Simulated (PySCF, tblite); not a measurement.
# C5H11AsGe: geometry, infrared bands and NMR shifts

Aim: predict the infrared bands and NMR shifts of C5H11AsGe (`C=C=C[CH2][GeH2][AsH]C`).

Computed with tblite 0.8.0 and PySCF 2.14.0, with density-fitted response routines of our own, on a single molecule in the gas phase. Atoms are numbered from 0 throughout.

### 1 The starting structure

18 atoms, charge 0, multiplicity 1; geometry from: force field or distance geometry start.

Bonds of the start (Å): C0–C1 1.30, C1–C2 1.30, C2–C3 1.46, C3–Ge4 1.93, Ge4–As5 2.38, As5–C6 1.95, C0–H7 1.07, C0–H8 1.06, C2–H9 1.06, C3–H10 1.13, C3–H11 1.10, Ge4–H12 1.54, Ge4–H13 1.56, As5–H14 1.55, C6–H15 1.14, C6–H16 1.12, C6–H17 1.12.

### 2 Geometry optimisation with GFN2-xTB

Job settings and geometry (Å):

```
{"job": {"kind": "relax", "xc": "GFN2-xTB", "basis": "xTB"}, "charge": 0, "multiplicity": 1}
C     -2.823800     1.456200     0.904000
C     -2.490800     0.555800     0.021500
C     -2.117000    -0.366600    -0.821200
C     -1.119800    -1.328100    -0.347200
Ge     0.495400    -0.992100    -1.353600
As     1.659200     0.965100    -0.653300
C      3.457800     0.428300    -0.108500
H     -3.651000     1.219700     1.536900
H     -2.249800     2.350600     0.906600
H     -2.576300    -0.341400    -1.775900
H     -1.503800    -2.345400    -0.659500
H     -0.978800    -1.348800     0.745000
H      1.438100    -2.202400    -1.221500
H      0.079800    -0.773900    -2.841300
H      0.895100     1.793300     0.408300
H      3.436300    -0.145200     0.873400
H      3.895000    -0.223700    -0.907600
H      4.145800     1.304700     0.017400
```

Launch:

```sh
$ OMP_NUM_THREADS=1 python probes_run.py task.json out
```

One launch serves the whole session: the jobs run in the order shown.

Log:

```text
step      E/eV     max force
  0    -557.25541    2.858
  1    -557.58865    2.296
  2    -557.81624    1.513
  3    -558.02604    1.523
  4    -558.10574    3.318
  5    -558.19409    0.828
  6    -558.23032    0.659
  7    -558.27702    0.577
  8    -558.30218    0.513
  9    -558.33131    0.452
 10    -558.34889    0.323
 11    -558.36700    0.338
 12    -558.37803    0.300
 13    -558.38560    0.249
 14    -558.39186    0.219
 15    -558.39741    0.211
 16    -558.40168    0.139
 17    -558.40429    0.100
 18    -558.40643    0.122
 19    -558.40954    0.155
 20    -558.41356    0.184
 21    -558.41741    0.186
 22    -558.42037    0.130
 23    -558.42294    0.167
 24    -558.42597    0.182
 25    -558.42963    0.181
 26    -558.43298    0.184
 27    -558.43514    0.112
 28    -558.43662    0.104
 29    -558.43825    0.094
 30    -558.44011    0.132
 31    -558.44184    0.115
 32    -558.44313    0.093
 33    -558.44401    0.080
 34    -558.44468    0.091
 35    -558.44530    0.094
 36    -558.44588    0.077
 37    -558.44637    0.061
 38    -558.44675    0.043
 39    -558.44711    0.047
 40    -558.44751    0.050
 41    -558.44796    0.054
 42    -558.44842    0.051
 43    -558.44885    0.054
 44    -558.44926    0.051
 45    -558.44967    0.048
 46    -558.45012    0.045
 47    -558.45059    0.067
 48    -558.45107    0.068
 49    -558.45159    0.052
 50    -558.45220    0.058
 51    -558.45299    0.069
 52    -558.45393    0.077
 53    -558.45477    0.067
 54    -558.45538    0.051
 55    -558.45594    0.049
 56    -558.45664    0.059
 57    -558.45733    0.058
 58    -558.45783    0.047
 59    -558.45829    0.070
 60    -558.45873    0.055
 61    -558.45960    0.087
 62    -558.46020    0.090
 63    -558.46088    0.069
 64    -558.46129    0.060
 65    -558.46163    0.044
 66    -558.46188    0.054
 67    -558.46212    0.054
 68    -558.46233    0.033
 69    -558.46260    0.029
 70    -558.46277    0.043
 71    -558.46306    0.056
 72    -558.46329    0.053
 73    -558.46357    0.054
 74    -558.46387    0.056
 75    -558.46423    0.054
 76    -558.46461    0.057
 77    -558.46498    0.052
 78    -558.46526    0.038
 79    -558.46546    0.031
 80    -558.46561    0.032
 81    -558.46578    0.037
 82    -558.46598    0.043
 83    -558.46623    0.037
 84    -558.46650    0.028
 85    -558.46662    0.024
 86    -558.46676    0.021
 87    -558.46689    0.025
 88    -558.46699    0.021
 89    -558.46706    0.016
 90    -558.46713    0.017
 91    -558.46723    0.023
 92    -558.46738    0.028
 93    -558.46757    0.033
 94    -558.46773    0.027
 95    -558.46784    0.025
 96    -558.46793    0.025
 97    -558.46803    0.022
 98    -558.46816    0.028
 99    -558.46835    0.029
100    -558.46860    0.034
101    -558.46886    0.042
102    -558.46921    0.044
103    -558.46965    0.049
104    -558.47010    0.052
105    -558.47052    0.054
106    -558.47094    0.052
107    -558.47147    0.060
108    -558.47228    0.085
109    -558.47370    0.133
110    -558.47629    0.181
111    -558.47794    0.344
112    -558.48329    0.168
113    -558.48742    0.178
114    -558.49065    0.163
115    -558.49213    0.094
116    -558.49414    0.137
117    -558.49609    0.111
118    -558.49868    0.102
119    -558.50025    0.116
120    -558.50169    0.137
121    -558.50270    0.072
122    -558.50448    0.082
123    -558.50531    0.125
124    -558.50603    0.073
125    -558.50662    0.037
126    -558.50697    0.032
127    -558.50725    0.029
128    -558.50747    0.024
129    -558.50766    0.026
130    -558.50786    0.032
131    -558.50809    0.039
132    -558.50835    0.041
133    -558.50859    0.038
134    -558.50876    0.020
135    -558.50884    0.021
136    -558.50888    0.020
137    -558.50894    0.017
138    -558.50899    0.022
139    -558.50905    0.020
140    -558.50910    0.017
141    -558.50916    0.016
142    -558.50924    0.017
143    -558.50935    0.020
144    -558.50943    0.015
145    -558.50948    0.019
146    -558.50951    0.014
147    -558.50954    0.014
148    -558.50957    0.011
149    -558.50960    0.011
150    -558.50964    0.013
151    -558.50968    0.014
152    -558.50973    0.018
153    -558.50979    0.020
154    -558.50987    0.016
155    -558.50994    0.014
156    -558.50998    0.013
157    -558.51001    0.013
158    -558.51005    0.014
159    -558.51009    0.015
160    -558.51015    0.016
161    -558.51020    0.016
162    -558.51025    0.014
163    -558.51031    0.013
164    -558.51037    0.012
165    -558.51044    0.013
166    -558.51049    0.013
167    -558.51053    0.013
168    -558.51056    0.011
169    -558.51058    0.010
170    -558.51060    0.011
171    -558.51062    0.010
172    -558.51064    0.009
```

Along the way: (not every step is listed)

| step | energy from step 0 (eV) | largest force (eV/Å) |
| --- | --- | --- |
| 0 | 0.0000 | 2.8581 |
| 1 | -0.3332 | 2.2964 |
| 2 | -0.5608 | 1.5134 |
| 3 | -0.7706 | 1.5230 |
| 4 | -0.8503 | 3.3179 |
| 5 | -0.9387 | 0.8280 |
| 6 | -0.9749 | 0.6585 |
| 7 | -1.0216 | 0.5767 |
| 8 | -1.0468 | 0.5130 |
| 23 | -1.1675 | 0.1669 |
| 38 | -1.1913 | 0.0430 |
| 53 | -1.1994 | 0.0665 |
| 68 | -1.2069 | 0.0331 |
| 83 | -1.2108 | 0.0375 |
| 98 | -1.2128 | 0.0285 |
| 113 | -1.2320 | 0.1778 |
| 128 | -1.2521 | 0.0239 |
| 143 | -1.2539 | 0.0199 |
| 158 | -1.2546 | 0.0143 |
| 167 | -1.2551 | 0.0135 |
| 168 | -1.2552 | 0.0114 |
| 169 | -1.2552 | 0.0103 |
| 170 | -1.2552 | 0.0107 |
| 171 | -1.2552 | 0.0100 |
| 172 | -1.2552 | 0.0094 |

Distances of close pairs at the start and the end, largest changes first:

```csv
bond,before (Å),after (Å),change (Å)
C3–Ge4,1.933,2.005,+0.072
C6–H15,1.137,1.088,-0.049
C3–H10,1.131,1.088,-0.043
As5–H14,1.548,1.507,-0.041
Ge4–H13,1.560,1.527,-0.033
C2–C3,1.464,1.496,+0.032
C6–H17,1.121,1.090,-0.031
C6–H16,1.120,1.089,-0.031
```

The next job starts from the end point, and lists it.

### 3 Infrared spectrum with GFN2-xTB

Job settings and geometry (Å):

```
{"job": {"kind": "ir", "xc": "GFN2-xTB", "basis": "xTB"}, "charge": 0, "multiplicity": 1}
C     -2.354953     1.660859     0.766383
C     -2.271977     0.667445    -0.061251
C     -2.184218    -0.358009    -0.855135
C     -1.332500    -1.550398    -0.554704
Ge     0.568855    -1.114218    -1.016900
As     1.180774     1.040396    -0.156220
C      3.135467     0.767176    -0.304912
H     -3.132227     1.724494     1.512629
H     -1.651958     2.483992     0.724862
H     -2.691633    -0.346457    -1.811323
H     -1.676948    -2.419254    -1.112514
H     -1.372805    -1.785561     0.509890
H      1.460553    -2.291367    -0.606312
H      0.684969    -1.181128    -2.537508
H      1.090610     0.526282     1.257365
H      3.442575    -0.214616     0.048939
H      3.432303     0.868321    -1.348269
H      3.664354     1.528359     0.268563
```

Log:

```text
mode    cm-1     km/mol
  1      35.7      0.85
  2      42.0      0.08
  3      58.9      0.38
  4      75.0      0.68
  5     134.2      0.37
  6     156.6      1.17
  7     165.5      1.41
  8     209.7      1.31
  9     248.5      1.47
 10     281.8      2.40
 11     327.2     29.01
 12     471.3     22.95
 13     511.5      1.87
 14     548.3      3.61
 15     559.1     23.65
 16     590.8    238.09
 17     653.1    155.07
 18     662.0      6.36
 19     684.9     19.52
 20     784.1    132.56
 21     825.0     10.63
 22     838.3     14.60
 23     847.5     45.96
 24     863.0    325.78
 25     892.0     77.91
 26     966.0     18.63
 27     976.5      1.55
 28    1115.6     12.33
 29    1144.2     29.29
 30    1174.2      2.34
 31    1312.7      4.36
 32    1317.7      2.80
 33    1433.5      9.25
 34    1446.8      0.94
 35    1459.4      0.77
 36    1466.4      3.96
 37    1742.9    527.73
 38    1840.7    337.02
 39    1875.1    978.35
 40    2076.1     65.56
 41    2956.7     31.78
 42    2980.5     37.69
 43    2984.8     33.97
 44    2991.0     32.82
 45    2996.9     18.07
 46    3007.6     31.17
 47    3027.5     31.28
 48    3062.6     29.21
```

The strongest bands and the atoms that carry them (share of the mass-weighted mode):

```csv
cm⁻¹,km/mol,atoms
591,238.1,"H13 30 %, H12 27 %"
653,155.1,"H12 32 %, C3 28 %, C2 10 %"
784,132.6,"C3 27 %, H10 24 %, H11 21 %, H13 15 %"
863,325.8,"H13 48 %, H12 45 %"
892,77.9,"H14 32 %, H16 28 %, C6 16 %, H15 15 %"
1743,527.7,"H12 78 %, H13 21 %"
1841,337.0,"H13 73 %, H12 19 %"
1875,978.4,H14 92 %
```

### 4 Nuclear shieldings: PBE0/pcSseg-1

Settings changed since step 3:

```diff
@@ -1,2 +1,2 @@
-{"job": {"kind": "ir", "xc": "GFN2-xTB", "basis": "xTB"}, "charge": 0, "multiplicity": 1}
+{"job": {"kind": "nmr", "xc": "PBE0", "basis": "pcSseg-1"}, "charge": 0, "multiplicity": 1}
 C     -2.354953     1.660859     0.766383
```

Level: GIAO PBE0/pcSseg-1 NMR shielding, non-relativistic, gas phase.

Log:

```text
coarse grid: 67840 points
cycle   1  E = -4508.6239064664  dE = -9.184e-01  |g| = 1.122e+00  |ddm| = 4.120e+00
cycle   2  E = -4508.6017180157  dE =  2.219e-02  |g| = 1.027e+00  |ddm| = 1.044e+00
cycle   3  E = -4508.7098003198  dE = -1.081e-01  |g| = 1.496e-01  |ddm| = 7.270e-01
cycle   4  E = -4508.7131598670  dE = -3.360e-03  |g| = 4.343e-02  |ddm| = 1.548e-01
cycle   5  E = -4508.7135328411  dE = -3.730e-04  |g| = 9.032e-03  |ddm| = 3.872e-02
cycle   6  E = -4508.7135513234  dE = -1.848e-05  |g| = 3.282e-03  |ddm| = 9.849e-03
cycle   7  E = -4508.7135539994  dE = -2.676e-06  |g| = 7.848e-04  |ddm| = 4.007e-03
final grid: 141248 points
cycle   8  E = -4508.7135385239  dE =  1.449e-07  |g| = 1.169e-03  |ddm| = 2.931e-03
cycle   9  E = -4508.7135378677  dE =  6.562e-07  |g| = 1.937e-03  |ddm| = 2.973e-03
cycle  10  E = -4508.7135388913  dE = -1.024e-06  |g| = 1.776e-04  |ddm| = 1.796e-03
cycle  11  E = -4508.7135388997  dE = -8.409e-09  |g| = 2.161e-05  |ddm| = 1.841e-04
cycle  12  E = -4508.7135388998  dE = -8.367e-11  |g| = 6.706e-06  |ddm| = 2.599e-05
converged SCF energy = -4508.7135388998

GIAO shielding tensors (ppm)
atom      isotropic    diamagn.    paramagn.     s11        s22        s33       span
  0 C      104.868     261.240    -156.372     18.207    126.475    169.923    151.716
  1 C      -34.767     265.877    -300.644    -66.678    -40.308      2.686     69.365
  2 C       90.857     261.889    -171.031      1.199    108.398    162.975    161.776
  3 C      169.409     253.632     -84.223    156.366    168.674    183.187     26.821
  4 Ge    1426.041    2756.571   -1330.530   1183.976   1460.083   1634.064    450.088
  5 As    1787.805    2879.069   -1091.264   1621.802   1719.845   2021.769    399.966
  6 C      187.360     246.935     -59.575    179.829    187.031    195.221     15.392
  7 H       26.696      27.177      -0.481     24.112     25.335     30.642      6.530
  8 H       26.707      33.383      -6.675     23.221     26.662     30.239      7.018
  9 H       26.040      29.796      -3.757     22.780     26.075     29.264      6.485
 10 H       30.215      31.311      -1.096     24.894     27.562     38.187     13.293
 11 H       29.639      32.690      -3.051     25.670     27.391     35.857     10.187
 12 H       26.858      30.482      -3.625     19.685     22.299     38.589     18.905
 13 H       27.230      30.808      -3.578     20.793     22.768     38.128     17.335
 14 H       28.944      33.071      -4.127     21.842     25.390     39.599     17.757
 15 H       30.250      29.817       0.432     23.052     29.025     38.673     15.621
 16 H       31.118      29.123       1.995     25.316     28.205     39.833     14.518
 17 H       30.684      28.421       2.263     24.271     27.190     40.591     16.320
```

It took 70 s on 1 thread of Arm Neoverse V1, shared host; peak memory 0.99 GiB.

The references, computed at this level on geometries of the same kind, shield at (ppm): ¹H TMS 31.72, ¹³C TMS 186.9, ⁷³Ge GeMe4 1331, ⁷⁵As AsH3 1989. Their shielding less the atom's gives the shift. The references are single molecules in the gas phase. Shifts against hydride references such as AlH4− lie on their own scale. Atoms listed in one row are averaged.

```csv
atoms,environment,σ (ppm),δ (ppm)
C1,central carbon of an allene,-34.8,221.7
C2,terminal carbon of a cumulated C=C=C unit,90.9,96.1
C0,terminal carbon of a cumulated C=C=C unit,104.9,82.1
C3,allylic sp3 CH2 bonded to Ge,169.4,17.5
C6,methyl carbon bonded to As,187.4,-0.4
H9,hydrogen on a terminal carbon of a cumulated C=C=C unit,26.04,5.68
"H7, H8",hydrogen on a terminal carbon of a cumulated C=C=C unit,26.70,5.02
"H12, H13","hydrogen on a germanium bonded to C, As",27.04,4.67
H14,"hydrogen on an arsenic bonded to C, Ge",28.94,2.77
"H10, H11",hydrogen on an allylic sp3 CH2 bonded to Ge,29.93,1.79
"H15, H16, H17",hydrogen on a methyl carbon bonded to As,30.68,1.03
Ge4,"germanium bonded to C, As, 2 H",1426,-95
As5,"arsenic bonded to C, Ge, H",1788,201
```

Charges from the same density, by scheme (e):

| atoms | Mulliken | IAO | Hirshfeld | ESP fit |
| --- | --- | --- | --- | --- |
| C0 | -0.15 | -0.36 | -0.12 | -0.31 |
| C1 | -0.15 | 0.01 | -0.01 | -0.11 |
| C2 | -0.21 | -0.19 | -0.07 | -0.09 |
| C3 | -0.41 | -0.48 | -0.14 | -0.41 |
| Ge4 | 0.31 | 0.42 | 0.26 | 0.33 |
| As5 | -0.18 | 0.14 | 0.10 | -0.10 |
| C6 | -0.42 | -0.60 | -0.17 | -0.34 |

Mayer bond orders: C0–C1 2.09, C1–C2 1.88, C2–C3 1.04, C3–Ge4 0.92, Ge4–As5 0.96, As5–C6 1.03.

Orbitals, density, ELF and potential are computed afterwards from the orbital file.

Frontier orbitals at PBE0/pcSseg-1, with the share of their density that lies nearest to each atom:

```csv
orbital,energy (eV),lies on
HOMO,-6.81,"C1, C2 about 24 % each; As5 12 %; C3 10 %"
LUMO,-0.12,As5 13 %; C1 13 %; Ge4 9 %
```

ELF in a plane through or near 8 of the atoms.

Values, 10 rows by 14 columns:
```
0.00 0.00 0.00 0.00 0.00 0.00 0.00 0.00 0.00 0.00 0.00 0.00 0.00 0.00
0.00 0.00 0.00 0.00 0.00 0.00 0.00 0.00 0.06 0.06 0.00 0.00 0.00 0.00
0.00 0.00 0.02 0.07 0.01 0.23 0.41 0.01 0.99 0.95 0.35 0.23 0.00 0.00
0.00 0.01 0.97 0.99 0.22 0.54 0.75 0.13 0.42 0.31 0.66 0.23 0.00 0.00
0.00 0.01 0.32 0.26 0.74 0.55 0.44 0.20 0.42 0.30 0.64 0.11 0.00 0.00
0.00 0.00 0.12 0.50 0.27 0.60 0.69 0.22 0.35 0.30 0.74 0.33 0.00 0.00
0.00 0.00 0.01 0.01 0.01 0.25 0.54 0.28 0.65 0.75 0.41 0.09 0.00 0.00
0.00 0.00 0.00 0.00 0.05 0.23 0.38 0.19 0.70 0.86 0.01 0.00 0.00 0.00
0.00 0.00 0.00 0.00 0.00 0.02 0.03 0.00 0.09 0.33 0.00 0.00 0.00 0.00
0.00 0.00 0.00 0.00 0.00 0.00 0.00 0.00 0.00 0.00 0.00 0.00 0.00 0.00
```
The map spans 12.5 Å across and 10.5 Å up, centred on the molecule. Atoms in the plane (x, y in Å): C0 (2.4, 2.0), C1 (2.3, 0.7), C2 (2.2, -0.6), Ge4 (-0.6, -1.3), As5 (-1.2, 1.0), C6 (-3.2, 0.7), H8 (1.6, 2.7), H17 (-3.7, 1.6).

On the surface of density 0.002 e/bohr³ the electrostatic potential runs from -0.70 V near As5 to 0.79 V near H9.

### 5 Outcome

```
                                                              quantity                                   value
                             strongest single infrared mode (GFN2-xTB)                   1875 cm⁻¹, 978 km/mol
                                          zero-point energy (GFN2-xTB)                           81.2 kcal/mol
                                ¹³C shifts against TMS (PBE0/pcSseg-1)       221.7, 96.1, 82.1, 17.5, -0.4 ppm
¹H shifts against TMS (PBE0/pcSseg-1, means over atoms taken as alike)  5.68, 5.02, 4.67, 2.77, 1.79, 1.03 ppm
                             ⁷³Ge shifts against GeMe4 (PBE0/pcSseg-1)                                 -95 ppm
                              ⁷⁵As shifts against AsH3 (PBE0/pcSseg-1)                                 201 ppm
                                 surface potential, least and greatest                      -0.70 V and 0.79 V
```

What this shows: Relaxing lowered the energy by 1.255 eV in 172 steps; the close pair that moved most is C3–Ge4, from 1.933 to 2.005 Å. All 48 modes are real, so the xTB geometry is a minimum. The strongest single mode, at 1875 cm⁻¹, moves mainly H14. Unscaled tight-binding wavenumbers are off by several per cent, some by more. Its intensities can rank the bands wrongly. The most deshielded carbon is C1 (central carbon of an allene), at 221.7 ppm: the central sp carbon of an allene is among the most deshielded carbons of hydrocarbons. At PBE0/pcSseg-1: The widest tensor belongs to Ge4: span 450 ppm, with a paramagnetic part of -1331 ppm. Spin-orbit coupling is left out, which matters for shieldings and couplings at and beside the heavy atoms.
